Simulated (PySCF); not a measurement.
# C3H10SSeSi: a tour of settings, part 2 of 2

PySCF 2.14.0. Atoms count from 0. Earlier steps stand in the parts before.

### 4 Shielding tensors: PBE0/pcSseg-1

Job settings and geometry (Å):

```
{"job": {"kind": "nmr", "xc": "PBE0", "basis": "pcSseg-1", "pop": true, "scf": {"damp": 0.9, "max_cycle": 100}}, "charge": 0, "multiplicity": 1}
C      2.618326     0.274208     0.880729
Se     1.390276     1.313063    -0.220189
C      0.313512    -0.174507    -0.939115
C     -0.241028    -1.112098     0.111484
S     -1.067168    -0.276535     1.510915
Si    -2.666245     0.761528     0.533377
H      3.042830    -0.529145     0.283235
H      3.404034     0.949112     1.208841
H      2.081382    -0.115975     1.741633
H     -0.488530     0.307832    -1.501530
H      0.946508    -0.732416    -1.635342
H     -0.959833    -1.797351    -0.341275
H      0.556192    -1.696708     0.569688
H     -3.542721     1.116894     1.632294
H     -2.139792     1.918674    -0.180989
H     -3.255342    -0.197632    -0.397684
```

Method: GIAO PBE0/pcSseg-1 NMR shielding, non-relativistic, gas phase.

What it wrote:

```text
damping 0.90 in the first 6 cycles
final grid: 124096 points
cycle   1  E = -3208.5507137639  dE = -7.079e-01  |g| = 7.048e-01  |ddm| = 3.683e+00
cycle   2  E = -3208.5617839068  dE = -1.107e-02  |g| = 5.945e-01  |ddm| = 7.500e-02
cycle   3  E = -3208.5689869766  dE = -7.203e-03  |g| = 5.042e-01  |ddm| = 6.072e-02
cycle   4  E = -3208.5737498863  dE = -4.763e-03  |g| = 4.298e-01  |ddm| = 4.954e-02
cycle   5  E = -3208.5769492247  dE = -3.199e-03  |g| = 3.680e-01  |ddm| = 4.074e-02
cycle   6  E = -3208.5807546453  dE = -3.805e-03  |g| = 1.878e-01  |ddm| = 3.387e-01
cycle   7  E = -3208.5798265954  dE =  9.280e-04  |g| = 1.781e-01  |ddm| = 2.837e-01
cycle   8  E = -3208.5844591068  dE = -4.633e-03  |g| = 2.506e-02  |ddm| = 1.739e-01
cycle   9  E = -3208.5846404959  dE = -1.814e-04  |g| = 4.148e-03  |ddm| = 3.264e-02
cycle  10  E = -3208.5846446633  dE = -4.167e-06  |g| = 1.030e-03  |ddm| = 5.200e-03
cycle  11  E = -3208.5846449400  dE = -2.767e-07  |g| = 2.148e-04  |ddm| = 1.430e-03
cycle  12  E = -3208.5846449498  dE = -9.792e-09  |g| = 8.557e-05  |ddm| = 3.194e-04
cycle  13  E = -3208.5846449517  dE = -1.987e-09  |g| = 2.210e-05  |ddm| = 1.136e-04
cycle  14  E = -3208.5846449519  dE = -1.337e-10  |g| = 5.634e-06  |ddm| = 2.977e-05
converged SCF energy = -3208.5846449519

GIAO shielding tensors (ppm)
atom      isotropic    diamagn.    paramagn.     s11        s22        s33       span
  0 C      175.438     248.825     -73.387    162.514    173.805    189.994     27.480
  1 Se    1698.564    2998.885   -1300.320   1435.027   1484.742   2175.924    740.897
  2 C      150.327     249.101     -98.774    124.341    157.064    169.576     45.236
  3 C      152.959     250.841     -97.882    124.319    158.767    175.791     51.473
  4 S      685.796    1058.058    -372.261    564.330    606.884    886.175    321.845
  5 Si     405.743     879.746    -474.003    359.374    399.693    458.163     98.789
  6 H       30.055      29.840       0.215     24.339     26.765     39.060     14.721
  7 H       30.033      28.402       1.632     24.070     26.164     39.866     15.796
  8 H       29.424      30.662      -1.238     22.069     29.719     36.484     14.415
  9 H       29.587      32.016      -2.429     24.281     28.021     36.458     12.177
 10 H       28.546      30.947      -2.401     20.841     27.978     36.820     15.979
 11 H       28.789      31.279      -2.491     21.882     27.796     36.687     14.805
 12 H       29.079      32.155      -3.076     23.948     27.744     35.546     11.598
 13 H       27.256      28.639      -1.383     23.442     24.483     33.843     10.401
 14 H       27.155      29.659      -2.504     22.130     27.244     32.092      9.962
 15 H       27.289      29.334      -2.046     23.626     24.864     33.377      9.751
```

It took 58 s on 1 thread of Intel Xeon Platinum 8259CL at 2.50GHz, shared host; peak memory 0.85 GiB.

Despite heavy damping, the SCF converged in 14 cycles.

The references, computed at this level on geometries of the same kind, shield at (ppm): 1H TMS 31.72, 13C TMS 186.9, 29Si TMS 349.2, 77Se Me2Se 1758, 33S CS2 504. Their shielding less the atom's gives the shift. The references are single molecules in the gas phase. Atoms listed in one row are averaged.

| atoms | environment | σ (ppm) | δ (ppm) |
| --- | --- | --- | --- |
| C2 | sp3 CH2 bonded to Se | 150.3 | 36.6 |
| C3 | sp3 CH2 bonded to S | 153.0 | 34.0 |
| C0 | methyl carbon bonded to Se | 175.4 | 11.5 |
| H13, H14, H15 | hydrogen on a silicon bonded to S | 27.23 | 4.48 |
| H11, H12 | hydrogen on an sp3 CH2 bonded to S | 28.93 | 2.78 |
| H9, H10 | hydrogen on an sp3 CH2 bonded to Se | 29.07 | 2.65 |
| H6, H7, H8 | hydrogen on a methyl carbon bonded to Se | 29.84 | 1.88 |
| Se1 | selenium bonded to 2 C | 1699 | 60 |
| S4 | sulfur bonded to C, Si | 686 | -182 |
| Si5 | silicon bonded to S, 3 H | 405.7 | -56.6 |

The run also stored atomic charges by several schemes (e):

| atoms | Mulliken | IAO | Hirshfeld | ESP fit |
| --- | --- | --- | --- | --- |
| C0 | -0.35 | -0.54 | -0.14 | -0.60 |
| Se1 | -0.12 | 0.13 | 0.03 | -0.10 |
| C2 | -0.30 | -0.37 | -0.09 | -0.33 |
| C3 | -0.32 | -0.33 | -0.07 | -0.13 |
| S4 | -0.27 | -0.18 | -0.10 | -0.32 |
| Si5 | 0.45 | 0.54 | 0.29 | 0.28 |

Mayer bond orders: C0–Se1 1.02, Se1–C2 1.03, C2–C3 0.99, C3–S4 1.01, S4–Si5 0.96.

### 5 Nuclear shieldings: wB97X/aug-cc-pVDZ

Same as in step 4 but for these lines:

```diff
@@ -1,2 +1,2 @@
-{"job": {"kind": "nmr", "xc": "PBE0", "basis": "pcSseg-1", "pop": true, "scf": {"damp": 0.9, "max_cycle": 100}}, "charge": 0, "multiplicity": 1}
+{"job": {"kind": "nmr", "xc": "wB97X", "basis": "aug-cc-pVDZ", "pop": false, "scf": {"guess": "sap"}}, "charge": 0, "multiplicity": 1}
 C      2.618326     0.274208     0.880729
```

With the program's defaults for keys left out, this is: GIAO wB97X/aug-cc-pVDZ NMR shielding, non-relativistic, gas phase.

What it wrote:

```text
final grid: 124096 points
cycle   1  E = -3179.8513440523  dE =  2.325e+01  |g| = 5.569e+00  |ddm| = 2.066e+02
cycle   2  E = -3100.1358670640  dE =  7.972e+01  |g| = 1.567e+01  |ddm| = 2.311e+02
cycle   3  E = -3163.9589008448  dE = -6.382e+01  |g| = 1.138e+01  |ddm| = 9.915e+01
cycle   4  E = -3175.6107640102  dE = -1.165e+01  |g| = 9.837e+00  |ddm| = 2.068e+01
cycle   5  E = -3185.2140459345  dE = -9.603e+00  |g| = 8.148e+00  |ddm| = 1.473e+01
cycle   6  E = -3195.0917157242  dE = -9.878e+00  |g| = 6.489e+00  |ddm| = 1.083e+01
cycle   7  E = -3201.0021045284  dE = -5.910e+00  |g| = 5.119e+00  |ddm| = 7.459e+00
cycle   8  E = -3206.3092423229  dE = -5.307e+00  |g| = 3.260e+00  |ddm| = 1.066e+01
cycle   9  E = -3208.6153784755  dE = -2.306e+00  |g| = 1.613e+00  |ddm| = 1.130e+01
cycle  10  E = -3209.4487619284  dE = -8.334e-01  |g| = 6.275e-01  |ddm| = 6.286e+00
cycle  11  E = -3209.5579528538  dE = -1.092e-01  |g| = 9.276e-02  |ddm| = 1.478e+00
cycle  12  E = -3209.5610564898  dE = -3.104e-03  |g| = 4.132e-02  |ddm| = 4.606e-01
cycle  13  E = -3209.5616427094  dE = -5.862e-04  |g| = 1.110e-02  |ddm| = 1.470e-01
cycle  14  E = -3209.5617012417  dE = -5.853e-05  |g| = 3.233e-03  |ddm| = 5.437e-02
cycle  15  E = -3209.5617071933  dE = -5.952e-06  |g| = 8.866e-04  |ddm| = 1.852e-02
cycle  16  E = -3209.5617078227  dE = -6.294e-07  |g| = 2.829e-04  |ddm| = 5.719e-03
cycle  17  E = -3209.5617079124  dE = -8.973e-08  |g| = 1.120e-04  |ddm| = 1.981e-03
cycle  18  E = -3209.5617079288  dE = -1.640e-08  |g| = 4.409e-05  |ddm| = 8.368e-04
cycle  19  E = -3209.5617079315  dE = -2.688e-09  |g| = 1.703e-05  |ddm| = 3.868e-04
cycle  20  E = -3209.5617079318  dE = -2.606e-10  |g| = 6.476e-06  |ddm| = 1.106e-04
converged SCF energy = -3209.5617079318

GIAO shielding tensors (ppm)
atom      isotropic    diamagn.    paramagn.     s11        s22        s33       span
  0 C      188.982     192.660      -3.678    175.897    187.943    203.104     27.208
  1 Se    1836.086    2973.426   -1137.340   1588.527   1633.296   2286.435    697.908
  2 C      165.655     211.495     -45.839    143.639    170.268    183.059     39.421
  3 C      168.049     207.447     -39.397    143.017    172.288    188.844     45.826
  4 S      733.577    1049.259    -315.683    624.759    663.462    912.510    287.751
  5 Si     476.658     892.065    -415.407    435.985    467.340    526.648     90.663
  6 H       30.324      29.896       0.428     24.877     27.082     39.013     14.136
  7 H       30.355      36.137      -5.782     24.666     26.580     39.820     15.154
  8 H       29.795      27.216       2.579     22.850     30.011     36.523     13.673
  9 H       29.796      32.215      -2.419     24.514     28.361     36.514     12.000
 10 H       28.778      30.802      -2.024     21.308     28.246     36.780     15.473
 11 H       28.856      33.880      -5.024     21.959     27.981     36.630     14.672
 12 H       29.320      31.668      -2.348     24.453     27.951     35.555     11.102
 13 H       27.401      26.459       0.942     23.557     24.672     33.973     10.415
 14 H       27.257      29.129      -1.872     22.265     27.277     32.231      9.966
 15 H       27.398      29.309      -1.911     23.733     24.894     33.567      9.835
```

It took 2.7 min on 1 thread of Intel Xeon Platinum 8259CL at 2.50GHz, shared host; peak memory 1.3 GiB.

In short: σ C2 165.7, C3 168.0, C0 189.0, Se1 1836, H13 27.35, H11 29.09 ppm (means over like atoms).

### 6 NMR shieldings: PBE0/ANO-RCC-VDZP

Same as in step 5 but for these lines:

```diff
@@ -1,2 +1,2 @@
-{"job": {"kind": "nmr", "xc": "wB97X", "basis": "aug-cc-pVDZ", "pop": false, "scf": {"guess": "sap"}}, "charge": 0, "multiplicity": 1}
+{"job": {"kind": "nmr", "xc": "PBE0", "basis": "ANO-RCC-VDZP", "pop": false}, "charge": 0, "multiplicity": 1}
 C      2.618326     0.274208     0.880729
```

Method: GIAO PBE0/ANO-RCC-VDZP NMR shielding, non-relativistic, gas phase.

ANO-RCC is contracted for a relativistic Hamiltonian, so without one its core functions misfit and properties at heavier nuclei are off.

What it wrote:

```text
coarse grid: 60320 points
cycle   1  E = -3189.9668657516  dE =  2.808e-01  |g| = 3.062e-01  |ddm| = 5.259e+00
cycle   2  E = -3189.9681423012  dE = -1.277e-03  |g| = 2.933e-01  |ddm| = 7.117e-01
cycle   3  E = -3189.9924427489  dE = -2.430e-02  |g| = 5.622e-02  |ddm| = 4.194e-01
cycle   4  E = -3189.9933986195  dE = -9.559e-04  |g| = 1.574e-02  |ddm| = 9.646e-02
cycle   5  E = -3189.9934726472  dE = -7.403e-05  |g| = 5.498e-03  |ddm| = 2.637e-02
cycle   6  E = -3189.9934807945  dE = -8.147e-06  |g| = 1.361e-03  |ddm| = 7.371e-03
final grid: 124096 points
cycle   7  E = -3189.9935472452  dE =  1.950e-07  |g| = 1.742e-03  |ddm| = 3.912e-03
cycle   8  E = -3189.9935463155  dE =  9.298e-07  |g| = 2.515e-03  |ddm| = 4.606e-03
cycle   9  E = -3189.9935480648  dE = -1.749e-06  |g| = 2.028e-04  |ddm| = 2.872e-03
cycle  10  E = -3189.9935480767  dE = -1.188e-08  |g| = 3.262e-05  |ddm| = 2.749e-04
cycle  11  E = -3189.9935480770  dE = -2.947e-10  |g| = 3.801e-06  |ddm| = 4.068e-05
converged SCF energy = -3189.9935480770

GIAO shielding tensors (ppm)
atom      isotropic    diamagn.    paramagn.     s11        s22        s33       span
  0 C      180.424     241.680     -61.256    167.774    177.838    195.661     27.887
  1 Se    1814.567    3092.232   -1277.665   1488.857   1632.938   2321.906    833.049
  2 C      154.368     242.335     -87.967    128.003    160.536    174.565     46.562
  3 C      157.356     241.158     -83.802    129.031    161.962    181.077     52.046
  4 S      720.741    1068.426    -347.684    600.843    648.972    912.408    311.565
  5 Si     466.528     888.267    -421.739    419.884    459.156    520.544    100.660
  6 H       30.074      29.799       0.275     24.422     26.858     38.940     14.518
  7 H       30.067      29.037       1.030     24.092     26.431     39.679     15.587
  8 H       29.492      30.622      -1.130     22.259     29.806     36.413     14.154
  9 H       29.482      33.022      -3.540     24.209     27.953     36.283     12.074
 10 H       28.497      31.117      -2.620     20.703     28.185     36.602     15.899
 11 H       28.587      31.196      -2.609     21.591     27.848     36.322     14.730
 12 H       29.060      31.955      -2.894     24.107     27.783     35.290     11.183
 13 H       27.215      28.709      -1.494     23.615     24.560     33.470      9.855
 14 H       27.020      30.990      -3.970     22.164     26.999     31.898      9.734
 15 H       27.127      30.149      -3.022     23.653     24.573     33.155      9.502
```

Wall time 63 s (1 thread of Intel Xeon Platinum 8259CL at 2.50GHz, shared host); peak memory 0.85 GiB.

Key values: δ C2 36.0, C3 33.0, C0 10.0, Se1 35, H13 4.64, H11 2.94 ppm (means over like atoms).

### 7 Side by side: NMR shifts

Shifts (ppm) of some atoms, chosen among heavy atoms and hydrogens apart, means over like atoms, with basis size and wall time:

| run | C2 | C3 | C0 | H13 | H11 | H9 | Si5 | functions | time |
| --- | --- | --- | --- | --- | --- | --- | --- | --- | --- |
| PBE0/pcSseg-1 | 36.6 | 34.0 | 11.5 | 4.48 | 2.78 | 2.65 | -56.6 | 190 | 58 s |
| wB97X/aug-cc-pVDZ | 34.2 | 31.8 | 10.9 | 4.63 | 2.89 | 2.70 | -55.7 | 249 | 2.7 min |
| PBE0/ANO-RCC-VDZP | 36.0 | 33.0 | 10.0 | 4.64 | 2.94 | 2.77 | -74.9 | 155 | 63 s |

### 8 Outcome

What follows sums up all 2 parts.

| quantity | value |
| --- | --- |
| largest coupling of the table (BP86/def2-SVP) | 1J(Si,H) Si5–H13, -182.0 Hz (mean over like pairs) |
| 13C shifts against TMS (PBE0/pcSseg-1) | 36.6, 34.0, 11.5 ppm |
| 1H shifts against TMS (PBE0/pcSseg-1, means over atoms taken as alike) | 4.48, 2.78, 2.65, 1.88 ppm |
| 77Se shifts against Me2Se (PBE0/pcSseg-1) | 60 ppm |
| 33S shifts against CS2 (PBE0/pcSseg-1) | -182 ppm |
| 29Si shifts against TMS (PBE0/pcSseg-1) | -56.6 ppm |
| range of the shift of Si5 | -74.9 to -55.7 ppm |
| property runs in this session | 5, of which 0 failed and 1 gave unsound results |

In words: Single values in the summary come from the first sound run of each kind (PBE0/pcSseg-1; BP86/def2-SVP), which need not be the best level. In the run at BP86/def2-SVP, the largest coupling of the table is Si5–H13 (mean over like pairs), -182.0 Hz, of which the Fermi-contact term gives -182.1 Hz. Couplings across rotatable bonds belong to this one conformer; where others are populated, the observed values are averages, and the simulated multiplets take (2 J gauche + J anti)/3 across rotating chain bonds. At PBE0/pcSseg-1: The largest span, 741 ppm, is at Se1, where the paramagnetic term is -1300 ppm. Among the atoms with a shift in every run: Across the 3 runs the shift of Si5 moves most, between -74.9 (PBE0/ANO-RCC-VDZP) and -55.7 ppm (wB97X/aug-cc-pVDZ). Spin-orbit coupling is left out, which matters for shieldings and couplings at and beside the heavy atoms. Couplings from bases without tight functions are rough.
